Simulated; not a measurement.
# KRu2: from a guess to a relaxed structure, part 3 of 3

Where does this trial cell of KRu2 go when cell and atoms are let free?

DFT PBE, scalar-relativistic, plane waves, PAW. Earlier steps stand in the parts before.

## (5) Full relaxation

The end of the coarse run is made exact in the group found at a tolerance of 0.06 Å and reduced to its primitive cell.

Contents of input.yaml:

```yaml
crystal:
  lattice:
    - [4.952996593, 0.0, 0.0]
    - [-2.4764982965, 4.2894208744, 0.0]
    - [0.0, 0.0, 11.1714990417]
  atoms:
    - { symbol: K, position: [0.0, 0.0, 0.0268081654] }
    - { symbol: K, position: [0.0, 0.0, 0.4524465521] }
    - { symbol: Ru, position: [0.5, 0.0, 0.6790546152] }
    - { symbol: Ru, position: [0.0, 0.5, 0.6790546152] }
    - { symbol: Ru, position: [0.5, 0.5, 0.6790546152] }
    - { symbol: Ru, position: [0.0, 0.0, 0.7496421369] }
basis:
  ecutwfc: 420
kpoints:
  mp_grid: { grid: [12, 12, 4] }
hamiltonian:
  xc: pbe
scf:
  occupations: { method: gaussian, width: 0.1 }
output:
  forces: true
  stress: true
  eigenvalues: true
  write_density: true
  write_potential: true
  elf: true
  volumetric_format: npy
relax:
  adjacent_minimum: "off"
  f_tol: 0.01
  max_steps: 80
  cell: { stress_tol: 0.05 }
```

The run is started by

```sh
> dft run input.yaml --threads 1 --pin off --max-ram 2560MiB --backend cpu --events-out ev --progress --plain --runs-dir out
```

What it wrote:

```text
Warning: RAYON_NUM_THREADS=1 ignored (pool sized by the plan → 1); use --threads N
Engine: dft, x86_64-unknown-linux-gnu
Pseudopotentials: kind: paw
Pseudopotential: K, paw, valence charge 9, recommended cutoff 420 eV (normal), K.paw
Pseudopotential: Ru, paw, valence charge 16, recommended cutoff 420 eV (normal), Ru.paw
Functional definition: PBE
  parameter kappa = 0.804
  parameter beta = 0.06672455060314922
  exchange = pbe_x(kappa = kappa, mu = beta*pi^2/3)
  correlation = pbe_c(beta = beta)
Crystal: 6 atoms, lattice volume = 237.344 Å³
Basis set: ecut = 420 eV, 4651 PW (Γ), exchange–correlation on 72×72×150 points (8 copies of the dense FFT grid, shifted against one another)
Bands: 50, of which v1, the nominal top of the filled ones, is band 41 counted from 1 (40 counted from 0)
Symmetry: 12 space group operations
Space group: P6mm (ITA 183), of the structure as read, at distance tolerance 6.2e-5 Å
k-points: 57 of 576 (time reversal used)
Non-local potential: K, projectors of the file, l = 0: 3, l = 1: 2, l = 2: 2
Non-local potential: Ru, projectors of the file, l = 0: 3, l = 1: 2, l = 2: 2, l = 3: 1
PAW form: soft (Blöchl's): semilocal exchange-correlation on the pseudo side does not see the compensation charge
PAW one-centre angular grid: K, 110 points (default); XC on 64 Gauss nodes
PAW one-centre angular grid: Ru, 590 points (default); XC on 64 Gauss nodes
Initial density: superposition of atomic densities (neutral atoms: chi_scale 0, normalization atom), corrected by the library's trained network
Initial wavefunctions: pseudopotential atomic-orbital guess
Functional: x = pbe(κ = 0.804, μ = 0.2195149727645171), c = pbe(β = 0.06672455060314922)
SCF iter   1: F=—  HF=-26584.763131 eV  |F-HF|=—  |Δ(HF+E_count)|=         —  Δρ=1.43e-2  dr2=6.91e-1  ethr=1.77e-3  ⟨swp⟩=6.2  Hψ=10229  notcnv=0
preconditioner: auto → LDOS  [metal: Δε(μ)=0.024 eV  Ē_g=7.043 eV  σ=0.100 eV  W_gap=0.13  n_scr=50 (ndim 8)  ℏωp=16.3 eV  f_vac=0.419  D(μ)=10.11/eV (n_scr^D=92)  β→1.0]
SCF iter   2: F=—  HF=-26584.736970 eV  |F-HF|=—  |Δ(HF+E_count)|=   2.62e-2  Δρ=8.76e-3  dr2=3.08e-1  ethr=8.43e-4  ⟨swp⟩=2.2  Hψ=4542  notcnv=0  defer=105
SCF iter   3: F=—  HF=-26584.700986 eV  |F-HF|=—  |Δ(HF+E_count)|=   3.60e-2  Δρ=2.38e-3  dr2=2.35e-2  ethr=3.76e-4  ⟨swp⟩=2.1  Hψ=3973  notcnv=0  defer=105
SCF iter   4: F=—  HF=-26584.699722 eV  |F-HF|=—  |Δ(HF+E_count)|=   1.26e-3  Δρ=4.25e-4  dr2=7.36e-4  ethr=2.87e-5  ⟨swp⟩=1.8  Hψ=2962  notcnv=0  defer=102
SCF iter   5: F=—  HF=-26584.699844 eV  |F-HF|=—  |Δ(HF+E_count)|=   1.22e-4  Δρ=1.92e-4  dr2=2.30e-4  ethr=8.98e-7  ⟨swp⟩=2.1  Hψ=4256  notcnv=0  defer=102
SCF iter   6: F=—  HF=-26584.699859 eV  |F-HF|=—  |Δ(HF+E_count)|=   1.54e-5  Δρ=4.64e-5  dr2=1.14e-5  ethr=2.81e-7  ⟨swp⟩=2.0  Hψ=3117  notcnv=0  defer=100
SCF iter   7: F=—  HF=-26584.699556 eV  |F-HF|=—  |Δ(HF+E_count)|=   3.04e-4  Δρ=2.15e-5  dr2=2.34e-6  ethr=1.39e-8  ⟨swp⟩=2.0  Hψ=5133  notcnv=0  defer=100
SCF iter   8: F=—  HF=-26584.699557 eV  |F-HF|=—  |Δ(HF+E_count)|=   9.37e-7  Δρ=7.64e-6  dr2=5.33e-7  ethr=2.86e-9  ⟨swp⟩=2.0  Hψ=4384  notcnv=0  defer=100
SCF iter   9: F=-26584.699557 eV  HF=-26584.699557 eV  |F-HF|=1.88e-8  |Δ(HF+E_count)|=   1.19e-9  Δρ=2.84e-6  dr2=6.56e-8  ethr=1.22e-10  ⟨swp⟩=12.9  Hψ=20459  notcnv=0
SCF 1 converged in 9 iterations: F = -26584.699557 eV  dr2 = 6.56e-8
relax step   1: F+E_penalty+E_count = -26584.69955652 eV  Δ(F+E_penalty+E_count) = +0.000e0 eV  max|allowed force component| = 6.264e-2 eV/Å  Δτ_max = 0.0000 Å  P = -0.038 GPa  Ω = 237.344 Å³  (9 SCF iters, dr2 threshold 1.00e-7 eV, accepted)
Crystal: 6 atoms, lattice volume = 238.270 Å³
Basis set: ecut = 420 eV, 4675 PW (Γ), exchange–correlation on 72×72×150 points (8 copies of the dense FFT grid, shifted against one another)
Initial density: handed on by an earlier stage of this run
Initial wavefunctions: those handed on with the density
iter 1 solved again at ethr=5.25e-5 eV; its pass at ethr=3.10e-3 eV (dr2=4.30e-2 eV) is discarded
SCF iter   1: F=—  HF=-26584.703505 eV  |F-HF|=—  |Δ(HF+E_count)|=         —  Δρ=1.88e-3  dr2=4.34e-2  ethr=5.25e-5  ⟨swp⟩=1.0  Hψ=9332  notcnv=0
preconditioner: auto → LDOS  [metal: Δε(μ)=0.004 eV  Ē_g=7.054 eV  σ=0.100 eV  W_gap=0.02  n_scr=50 (ndim 8)  ℏωp=16.3 eV  f_vac=0.430  D(μ)=9.45/eV (n_scr^D=80)  β→1.0]
SCF iter   2: F=—  HF=-26584.701376 eV  |F-HF|=—  |Δ(HF+E_count)|=   2.13e-3  Δρ=9.85e-4  dr2=3.28e-3  ethr=5.25e-5  ⟨swp⟩=2.0  Hψ=3696  notcnv=0
SCF iter   3: F=—  HF=-26584.700868 eV  |F-HF|=—  |Δ(HF+E_count)|=   5.08e-4  Δρ=6.29e-4  dr2=1.19e-3  ethr=4.00e-6  ⟨swp⟩=2.1  Hψ=4525  notcnv=0
SCF iter   4: F=—  HF=-26584.700509 eV  |F-HF|=—  |Δ(HF+E_count)|=   3.59e-4  Δρ=7.54e-5  dr2=3.77e-5  ethr=1.45e-6  ⟨swp⟩=2.0  Hψ=4177  notcnv=0
SCF iter   5: F=—  HF=-26584.700192 eV  |F-HF|=—  |Δ(HF+E_count)|=   3.17e-4  Δρ=3.09e-5  dr2=4.59e-6  ethr=4.59e-8  ⟨swp⟩=2.4  Hψ=5155  notcnv=0
SCF iter   6: F=—  HF=-26584.700191 eV  |F-HF|=—  |Δ(HF+E_count)|=   3.26e-7  Δρ=7.21e-6  dr2=3.05e-7  ethr=5.60e-9  ⟨swp⟩=2.1  Hψ=3966  notcnv=0
SCF iter   7: F=-26584.700191 eV  HF=-26584.700191 eV  |F-HF|=3.14e-8  |Δ(HF+E_count)|=   4.14e-8  Δρ=2.98e-6  dr2=8.85e-8  ethr=2.99e-10  ⟨swp⟩=9.8  Hψ=18014  notcnv=0
SCF 2 converged in 7 iterations: F = -26584.700191 eV  dr2 = 8.85e-8
relax step   2: F+E_penalty+E_count = -26584.70019126 eV  Δ(F+E_penalty+E_count) = -6.347e-4 eV  max|allowed force component| = 6.456e-2 eV/Å  Δτ_max = 0.0247 Å  P = +0.085 GPa  Ω = 238.270 Å³  energy of the carried Pulay correction = -1.204e-4 eV  (7 SCF iters, dr2 threshold 2.45e-7 eV, accepted)
Crystal: 6 atoms, lattice volume = 239.091 Å³
iter 1 solved again at ethr=1.84e-5 eV; its pass at ethr=3.10e-3 eV (dr2=1.51e-2 eV) is discarded
SCF iter   1: F=—  HF=-26584.701936 eV  |F-HF|=—  |Δ(HF+E_count)|=         —  Δρ=9.52e-4  dr2=1.58e-2  ethr=1.84e-5  ⟨swp⟩=2.0  Hψ=11220  notcnv=0
preconditioner: auto → LDOS  [metal: Δε(μ)=0.002 eV  Ē_g=7.045 eV  σ=0.100 eV  W_gap=0.01  n_scr=50 (ndim 8)  ℏωp=16.3 eV  f_vac=0.432  D(μ)=9.60/eV (n_scr^D=80)  β→1.0]
SCF iter   2: F=—  HF=-26584.701031 eV  |F-HF|=—  |Δ(HF+E_count)|=   9.05e-4  Δρ=4.30e-4  dr2=3.76e-4  ethr=1.84e-5  ⟨swp⟩=2.0  Hψ=3192  notcnv=0
SCF iter   3: F=—  HF=-26584.700940 eV  |F-HF|=—  |Δ(HF+E_count)|=   9.10e-5  Δρ=2.87e-4  dr2=3.20e-4  ethr=4.58e-7  ⟨swp⟩=2.0  Hψ=5217  notcnv=0
SCF iter   4: F=—  HF=-26584.700877 eV  |F-HF|=—  |Δ(HF+E_count)|=   6.34e-5  Δρ=3.88e-5  dr2=1.02e-5  ethr=3.90e-7  ⟨swp⟩=2.0  Hψ=3234  notcnv=0
SCF iter   5: F=—  HF=-26584.700558 eV  |F-HF|=—  |Δ(HF+E_count)|=   3.19e-4  Δρ=1.60e-5  dr2=1.19e-6  ethr=1.25e-8  ⟨swp⟩=2.1  Hψ=3375  notcnv=0
SCF iter   6: F=-26584.700557 eV  HF=-26584.700557 eV  |F-HF|=3.83e-8  |Δ(HF+E_count)|=   1.03e-7  Δρ=4.79e-6  dr2=1.51e-7  ethr=3.18e-10  ⟨swp⟩=10.8  Hψ=19448  notcnv=0
SCF 3 converged in 6 iterations: F = -26584.700557 eV  dr2 = 1.51e-7
relax step   3: F+E_penalty+E_count = -26584.70055742 eV  Δ(F+E_penalty+E_count) = -3.662e-4 eV  max|allowed force component| = 2.665e-2 eV/Å  Δτ_max = 0.0105 Å  P = +0.043 GPa  Ω = 239.091 Å³  energy of the carried Pulay correction = -2.269e-4 eV  (6 SCF iters, dr2 threshold 2.61e-7 eV, accepted)
Crystal: 6 atoms, lattice volume = 240.724 Å³
Basis set: ecut = 420 eV, 4735 PW (Γ), exchange–correlation on 72×72×150 points (8 copies of the dense FFT grid, shifted against one another)
iter 1 solved again at ethr=7.51e-5 eV; its pass at ethr=3.10e-3 eV (dr2=6.16e-2 eV) is discarded
SCF iter   1: F=—  HF=-26584.705278 eV  |F-HF|=—  |Δ(HF+E_count)|=         —  Δρ=1.88e-3  dr2=6.19e-2  ethr=7.51e-5  ⟨swp⟩=1.1  Hψ=11617  notcnv=0
preconditioner: auto → LDOS  [metal: Δε(μ)=0.034 eV  Ē_g=7.049 eV  σ=0.100 eV  W_gap=0.18  n_scr=50 (ndim 8)  ℏωp=16.2 eV  f_vac=0.434  D(μ)=9.32/eV (n_scr^D=68)  β→1.0]
SCF iter   2: F=—  HF=-26584.701549 eV  |F-HF|=—  |Δ(HF+E_count)|=   3.73e-3  Δρ=8.57e-4  dr2=1.58e-3  ethr=7.51e-5  ⟨swp⟩=2.0  Hψ=3192  notcnv=0
SCF iter   3: F=—  HF=-26584.701248 eV  |F-HF|=—  |Δ(HF+E_count)|=   3.01e-4  Δρ=5.54e-4  dr2=9.86e-4  ethr=1.93e-6  ⟨swp⟩=2.0  Hψ=5191  notcnv=0
SCF iter   4: F=—  HF=-26584.700995 eV  |F-HF|=—  |Δ(HF+E_count)|=   2.53e-4  Δρ=6.93e-5  dr2=3.58e-5  ethr=1.20e-6  ⟨swp⟩=2.0  Hψ=4000  notcnv=0
SCF iter   5: F=—  HF=-26584.700680 eV  |F-HF|=—  |Δ(HF+E_count)|=   3.14e-4  Δρ=2.50e-5  dr2=4.48e-6  ethr=4.37e-8  ⟨swp⟩=1.9  Hψ=3006  notcnv=0
SCF iter   6: F=—  HF=-26584.700680 eV  |F-HF|=—  |Δ(HF+E_count)|=   1.88e-7  Δρ=8.25e-6  dr2=4.89e-7  ethr=5.47e-9  ⟨swp⟩=2.0  Hψ=3107  notcnv=0
SCF iter   7: F=—  HF=-26584.700680 eV  |F-HF|=—  |Δ(HF+E_count)|=   3.34e-8  Δρ=4.65e-6  dr2=1.15e-7  ethr=5.96e-10  ⟨swp⟩=2.0  Hψ=3986  notcnv=0
SCF iter   8: F=-26584.700680 eV  HF=-26584.700680 eV  |F-HF|=1.39e-8  |Δ(HF+E_count)|=   8.24e-9  Δρ=2.78e-6  dr2=3.07e-8  ethr=5.41e-11  ⟨swp⟩=9.0  Hψ=17170  notcnv=0
SCF 4 converged in 8 iterations: F = -26584.700680 eV  dr2 = 3.07e-8
relax step   4: F+E_penalty+E_count = -26584.70068009 eV  Δ(F+E_penalty+E_count) = -1.227e-4 eV  max|allowed force component| = 9.334e-3 eV/Å  Δτ_max = 0.0229 Å  P = +0.002 GPa  Ω = 240.724 Å³  energy of the carried Pulay correction = -4.374e-4 eV  (8 SCF iters, dr2 threshold 4.44e-8 eV, accepted)
Basis set: ecut = 420 eV, 4735 PW (Γ), exchange–correlation on 72×72×160 points (8 copies of the dense FFT grid, shifted against one another)
Initial wavefunctions: pseudopotential atomic-orbital guess (no wavefunctions were taken with the density)
iter 1 solved again at ethr=5.18e-7 eV; its pass at ethr=3.10e-3 eV (dr2=4.25e-4 eV) is discarded
SCF iter   1: F=—  HF=-26584.701057 eV  |F-HF|=—  |Δ(HF+E_count)|=         —  Δρ=2.95e-5  dr2=2.80e-7  ethr=5.18e-7  ⟨swp⟩=3.1  Hψ=16962  notcnv=0
eigensolver tolerance schedule: the retry pair's looser diagonalisation over-reported the residual by 1516.25 of it (diagonalisation noise at 0.34 of the residual, at the tolerance the schedule requests for it); recorded, not acted on — ethr = c·dr2/N_el stays at c = 1.0e-1
preconditioner: auto → LDOS  [metal: Δε(μ)=0.017 eV  Ē_g=7.037 eV  σ=0.100 eV  W_gap=0.09  n_scr=50 (ndim 8)  ℏωp=16.2 eV  f_vac=0.434  D(μ)=9.80/eV (n_scr^D=80)  β→1.0]
SCF iter   2: F=—  HF=-26584.700960 eV  |F-HF|=—  |Δ(HF+E_count)|=   9.72e-5  Δρ=4.18e-6  dr2=6.02e-8  ethr=3.41e-10  ⟨swp⟩=3.1  Hψ=6700  notcnv=0
SCF iter   3: F=—  HF=-26584.700960 eV  |F-HF|=—  |Δ(HF+E_count)|=   3.64e-8  Δρ=1.87e-6  dr2=1.48e-8  ethr=7.34e-11  ⟨swp⟩=2.0  Hψ=4887  notcnv=0
SCF iter   4: F=—  HF=-26584.700960 eV  |F-HF|=—  |Δ(HF+E_count)|=   1.40e-8  Δρ=5.45e-7  dr2=4.06e-9  ethr=1.81e-11  ⟨swp⟩=2.0  Hψ=3972  notcnv=0
SCF iter   5: F=—  HF=-26584.700960 eV  |F-HF|=—  |Δ(HF+E_count)|=   1.32e-8  Δρ=4.07e-7  dr2=5.82e-10  ethr=4.95e-12  ⟨swp⟩=2.0  Hψ=3293  notcnv=0
SCF iter   6: F=—  HF=-26584.700960 eV  |F-HF|=—  |Δ(HF+E_count)|=  3.71e-10  Δρ=1.07e-7  dr2=8.27e-11  ethr=1.00e-12  ⟨swp⟩=2.0  Hψ=3999  notcnv=0
SCF iter   7: F=-26584.700960 eV  HF=-26584.700960 eV  |F-HF|=7.28e-12  |Δ(HF+E_count)|=  5.02e-10  Δρ=6.52e-8  dr2=1.83e-11  ethr=1.00e-12  ⟨swp⟩=6.8  Hψ=12535  notcnv=0
SCF 5 converged in 7 iterations: F = -26584.700960 eV  dr2 = 1.83e-11
relax step   5: F+E_penalty+E_count = -26584.70095995 eV  Δ(F+E_penalty+E_count) = -2.799e-4 eV  max|allowed force component| = 9.385e-3 eV/Å  Δτ_max = 0.0000 Å  P = +0.002 GPa  Ω = 240.724 Å³  stress off target by 1.84e-2 GPa  SCF on the basis re-selected at this cell (its energy is not comparable with the rows above)  (7 SCF iters)
basis re-selected at this cell: Δ(F+E_penalty+E_count) = -2.799e-4 eV, ΔP = -0.001 GPa vs the last step (what re-selecting the basis moved, of the pressure what is left beyond the Pulay correction that the steps carried, after the strain that the cell walked since its last selection, with what the two solves' SCF thresholds leave and, on support functions, any second-order correction that the steps lacked; it is no measure of the basis error at this ecutwfc). The dense FFT grid was sized anew with the basis: this SCF ran on 36×36×80 points, the steps before it on 36×36×75, so part of this shift can come from that change (see relax.cell in the input reference). This SCF's stress stands 1.84e-2 GPa from its target on what of the cell is left free (relax.cell.stress_tol is 5.00e-2 GPa) and its largest allowed force component is 9.38e-3 eV/Å (relax.f_tol is 1.00e-2 eV/Å): within both
SCF converged after 7 iterations
Free energy (F): -26584.700960 eV
Harris-Foulkes:  -26584.700960 eV  (|F-HF|=7.28e-12)
Internal energy: -26584.651944 eV  (E = F + TS)
E sigma→0 (E₀):  -26584.676452 eV
Entropy (-TS):   -0.049016 eV (-8.169 meV/atom)
Fermi energy:    5.471518 eV
--- Per-component energies (eV) ---
  E_band       = -1540.420423
  E_kinetic    = 2560.906064
  E_local      = -26723.766882  (includes V_loc(G=0)·N_el)
  E_nonlocal   = 1405.037184
  E_hartree    = 11721.829324
  E_xc         = -1025.294640
  E_vxc        = -1276.650775  (∫ρ·V_xc dr)
  E_paw        = -15409.572851  (= ΣΔE_a)
  E_vpaw       = -949.603767  (= ΣTr[D̂ρ^β])
  E_aug_tail   = -0.000690  (compensation charges beyond the density's cutoff)
  E_ewald      = 886.210547
  E_smearing   = -0.049016  (= −TS)
  E_closure    = -0.000000  (closes the sum)
  Σ components = -26584.700960   (vs F -26584.700960, Δ=0.00e0)
--- Forces (eV/Å), atoms counted from 1 ---
  atom   1  K     -0.00000000     0.00000000     0.00669068
  atom   2  K      0.00000000    -0.00000000    -0.00283449
  atom   3  Ru     0.00000000    -0.00000000     0.00184523
  atom   4  Ru    -0.00000000     0.00000000     0.00184523
  atom   5  Ru    -0.00000000     0.00000000     0.00184523
  atom   6  Ru     0.00000000    -0.00000000    -0.00938325
  max |Σ_I F_I| component: 8.63e-6 eV/Å
--- Stress (GPa, compression-positive) ---
       -0.006752      -0.000000       0.000000
       -0.000000      -0.006752      -0.000000
        0.000000      -0.000000       0.018395
  P = ⅓ Tr σ = 0.0016 GPa (0.016 kbar)
--- Band table (eV; the first three rows and the last of 57) ---
  k-point 0: bands = ["-67.3459", "-67.1044", "-67.1044", "-66.9086", "-38.2804", "-37.8506", "-37.8506", "-37.0382", "-36.9379", "-36.9379", "-36.8888", "-36.8423", "-36.8423", "-36.7469", "-36.6436", "-36.6436", "-26.4046", "-25.3790", "-9.9008", "-9.9008", "-9.8616", "-8.9069", "-8.8715", "-8.8715", "-0.7041", "0.0967", "0.2324", "0.2324", "1.3471", "2.6024", "2.6024", "2.8964", "3.5512", "3.5512", "3.8563", "4.2459", "4.2459", "4.6840", "5.0333", "5.3038", "5.3038", "5.8316", "6.4680", "6.4680", "7.4944", "7.4944", "7.5739", "8.8490", "8.8736", "9.1693"]
  k-point 1: bands = ["-67.3459", "-67.1044", "-67.1044", "-66.9086", "-38.2804", "-37.8505", "-37.8505", "-37.0382", "-36.9379", "-36.9379", "-36.8888", "-36.8423", "-36.8423", "-36.7469", "-36.6436", "-36.6436", "-26.4046", "-25.3790", "-9.9008", "-9.9008", "-9.8616", "-8.9070", "-8.8715", "-8.8715", "-0.7041", "0.0973", "0.2324", "0.2324", "1.3471", "2.6024", "2.6024", "2.9089", "3.5512", "3.5512", "3.8614", "4.2459", "4.2459", "4.4196", "5.3038", "5.3038", "5.4465", "5.8316", "6.4680", "6.4680", "7.1804", "7.4942", "7.4942", "8.8736", "9.0757", "9.1816"]
  k-point 2: bands = ["-67.3459", "-67.1044", "-67.1044", "-66.9086", "-38.2804", "-37.8505", "-37.8505", "-37.0382", "-36.9379", "-36.9379", "-36.8888", "-36.8423", "-36.8423", "-36.7469", "-36.6436", "-36.6436", "-26.4046", "-25.3790", "-9.9008", "-9.9008", "-9.8615", "-8.9071", "-8.8715", "-8.8715", "-0.7041", "0.0979", "0.2324", "0.2324", "1.3471", "2.6024", "2.6024", "2.9221", "3.5512", "3.5512", "3.8684", "4.2458", "4.2458", "4.2734", "5.3039", "5.3039", "5.8316", "5.8429", "6.4680", "6.4680", "6.7472", "7.4940", "7.4940", "8.8736", "9.1943", "9.1943"]
  k-point 56: bands = ["-67.2197", "-67.2197", "-67.1123", "-66.9147", "-37.7067", "-37.7067", "-37.5149", "-37.2971", "-37.2971", "-36.9922", "-36.9922", "-36.9541", "-36.8424", "-36.7915", "-36.7915", "-36.7026", "-26.4034", "-25.3777", "-9.9201", "-9.9201", "-9.8574", "-8.9009", "-8.8936", "-8.8936", "1.5722", "1.5722", "1.8105", "1.8117", "1.9173", "1.9173", "2.2847", "2.2847", "3.0876", "3.3801", "3.3801", "3.9969", "3.9969", "4.7082", "4.7082", "4.9646", "5.2521", "5.4990", "5.4990", "5.7764", "7.0802", "7.0802", "7.1920", "7.2079", "7.2079", "7.3468"]
--- Relaxed structure (4 steps of the walk, 4 accepted, 1 SCFs on fresh bases) ---
  F+E_penalty+E_count = -26584.70095995 eV   max|allowed force component| = 9.385e-3 eV/Å   (the final SCF, on the basis selected at the relaxed cell)
  cell:  # Å, volume = 240.7238 Å³
    - [4.953396451822075, 0.0, -3.280389846855693e-33]
    - [-2.4766982259110377, 4.289767162293619, 4.4866553581580037e-33]
    - [-7.398929383946123e-33, 7.413408697809031e-33, 11.328755061100997]
  atoms:
    - { symbol: K, position: [2.7990640117982196e-34, 5.60260037433864e-34, 0.02160517636611287] }
    - { symbol: K, position: [-4.381437453776316e-34, -8.774604280253877e-34, 0.4561780245629984] }
    - { symbol: Ru, position: [0.49999999999999994, 7.291302214156081e-35, 0.6798405982769352] }
    - { symbol: Ru, position: [4.280465081505299e-34, 0.49999999999999994, 0.6798405982769352] }
    - { symbol: Ru, position: [0.49999999999999994, 0.49999999999999994, 0.6798405982769352] }
    - { symbol: Ru, position: [1.437156193623809e-34, 7.887624137858261e-35, 0.7487557042400829] }
```

It took 5 min on 1 thread of Intel Xeon Platinum 8488C (Sapphire Rapids), shared host; peak memory 0.8 GiB.

The steps of the relaxation:

```csv
step,E - E(step 1) (eV/cell),largest force component (eV/Å),pressure (GPa),volume (Å³)
1,0.0000,0.0626,-0.04,237.34
2,-0.0006,0.0646,0.09,238.27
3,-0.0010,0.0267,0.04,239.09
4,-0.0011,0.0093,0.00,240.72
5,-0.0014,0.0094,0.00,240.72
```

Step 1 is the start. Step 5 repeats the geometry before it on a plane-wave basis chosen anew for that cell, so its energy need not be comparable with the rows above.

|  | before | after | change |
| --- | --- | --- | --- |
| a (Å) | 4.953 | 4.953 | 0.0 % |
| b (Å) | 4.953 | 4.953 | 0.0 % |
| c (Å) | 11.171 | 11.329 | +1.4 % |
| volume (Å³/atom) | 39.56 | 40.12 | +1.4 % |
| shortest distance (Å) | 2.476 | 2.477 | 0.0 % |
| space group (0.01 Å) | P6mm | P6mm | same |

Forces and stress were held to the start's 12 operations: a distortion of lower symmetry was not tested.

Density in a lattice plane of the grid's cell (edges 4.95 and 11.33 Å, at 0.000 of the third edge), which holds K and Ru.

Ten even steps from '0' (0.00 e/Å³) to '9' (10.12 e/Å³):
```
1000000000
0000000000
0000000000
5200000002
9600121006
5200595002
0000484000
0000010000
0000000000
3100000001
4300000003
2100000001
0000000000
0000000000
0000000000
0000000000
0000000000
0000000000
3200000002
4200000002
```
Columns run along the first of these edges and rows up along the second, over one cell in 10 and 20 even steps from the bottom left corner. Atoms in the plane (fractional): K at (0.00, 0.02), K at (1.00, 0.46), Ru at (0.50, 0.68), Ru at (0.00, 0.75).

ELF in the same plane.

Ten even steps from ' ' (0.01) to '@' (0.87):
```
@@##..          ..##
....................
**==::::::::::::::==
##++..----------..++
::##----==##==----##
%%++----##++##----++
------::##**##::----
....::::==**==::::..
==::  ..======..  ::
@@@@==  ::==::  ==@@
**@@%%    ..    %%@@
@@@@**          **@@
++==              ==
        ..::..      
....::==========::..
    ..==++**++==..  
..      --++--      
@@%%::    --    ::%%
%%@@%%    ..    %%@@
##@@%%          %%@@
```
Columns run along the first of these edges and rows up along the second, over one cell in 10 and 20 even steps from the bottom left corner. Atoms in the plane (fractional): K at (0.00, 0.02), K at (1.00, 0.46), Ru at (0.50, 0.68), Ru at (0.00, 0.75).

Both are smooth fields of the valence electrons: close to the nuclei they are not physical.

The highest ELF values outside the cores: 0.54 on the Ru–K line, 1.3 Å from Ru.

## (6) Outcome

What follows sums up all 3 parts. Changes of volume or cell count from the first structure of part 1.

```
                              quantity                                                                        value
symmetry at the end (tolerance 0.05 Å)                                                   space group P6mm (No. 183)
                     conventional cell  a = 4.953 Å, b = 4.953 Å, c = 11.329 Å, α = 90.00°, β = 90.00°, γ = 120.00°
                                volume                                                                40.12 Å³/atom
              energy over the elements                                                                +0.94 eV/atom
                       gap on the mesh                                                                 none (metal)
```

**Reading.** The space group P6mm (No. 183) is kept, and the volume per atom grows by 66.6 % from the first guess. With a positive formation energy it can't be a ground state. No finished test with a distortion of lower symmetry is shown, so the end may be a saddle point. Other magnetic orders were not searched.
